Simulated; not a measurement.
# CHGaN (quartet): inputs that go wrong at a displaced geometry (v1)

2 inputs are run for CHGaN (quartet) as typed; the log has to tell whether the result can be used and what must change.

Method: the settings change from run to run; program: unnamed code, Gaussian basis.

19 further runs of the same task are left out: 6 that didn't finish, 13 set aside as unsound or not needed.

**1. The geometry**

The geometry is a PBE0/def2-TZVP stationary point (not a proven minimum) with its atoms shifted at random (size 0.040 Å). No spin-orbit coupling is included. The filled d shell of Ga may be among the frozen orbitals whatever the setting's name suggests; the logs give the count.

4 atoms, charge 0, spin multiplicity 4.

Atoms are counted from 1 here; the program's logs count them from 0.

Bond lengths: Ga1–C2 1.846 Å, C2–N3 1.249 Å, N3–H4 0.952 Å. Angles: Ga1–C2–N3 176.4°, C2–N3–H4 134.0°.

**2. Attempt 1**

File in.yaml:

```yaml
crystal:
  periodic: [false, false, false]
  atoms:
    - {symbol: Ga, position_ang: [0.002337, -0.121881, 2.182968]}
    - {symbol: C, position_ang: [0.001508, -0.127552, 0.336572]}
    - {symbol: N, position_ang: [0.049467, -0.193641, -0.909429]}
    - {symbol: H, position_ang: [-0.053311, 0.443074, -1.610110]}
basis:
  gaussian: {orbitals: cc-pVDZ}
magnetization: {spin_polarized: false, initial_magnetization: 3}
correlation: {method: sc_nevpt2, electrons: outside_noble_gas, active_space: {window: {electrons: 5, orbitals: 5}, states: [{multiplicity: 4, weights: [1, 1]}], root: 2}}
accuracy: high
scf: {lower_state_search: off}
```

Launch:

```sh
$ dft run in.yaml --threads 1 --pin off --events-out ev --progress --plain --max-ram 2393MiB
```

What it wrote:

```text
Error: the active space averages no state 2, counted from zero
```

It took 0.03 s on 1 thread of Arm Neoverse V1, shared host.

What is wrong: The run was refused. The root asked for lies beyond the states averaged. Cure: average more states or name a lower root.

**3. Attempt 2**

File in.yaml:

```yaml
crystal:
  periodic: [false, false, false]
  atoms:
    - {symbol: Ga, position_ang: [0.002337, -0.121881, 2.182968]}
    - {symbol: C, position_ang: [0.001508, -0.127552, 0.336572]}
    - {symbol: N, position_ang: [0.049467, -0.193641, -0.909429]}
    - {symbol: H, position_ang: [-0.053311, 0.443074, -1.610110]}
basis:
  gaussian: {orbitals: STO-3G}
magnetization: {spin_polarized: true, initial_magnetization: 4}
hamiltonian: {xc: {name: PBE0}}
correlation: {method: ccsd_t, electrons: outside_noble_gas, diis_vectors: 12}
output: {forces: true}
```

Same command.

What it wrote:

```text
Error: a molecule whose nuclei and cores have a total charge of 45 cannot have a net charge of 0 together with 4 unpaired electrons
```

Wall time 0.03 s (1 thread of Arm Neoverse V1, shared host).

Diagnosis: The run was refused. The number of unpaired electrons doesn't fit the electron count. To mend it, make charge and initial_magnetization agree.

**4. Summary**

| attempt | level | ended | cause | time |
| --- | --- | --- | --- | --- |
| 1 | NEVPT2(5,5)/cc-pVDZ | refused | the root asked for lies beyond the states averaged | 0.03 s |
| 2 | CCSD(T)/STO-3G | refused | the number of unpaired electrons doesn't fit the electron count | 0.03 s |

2 refused.
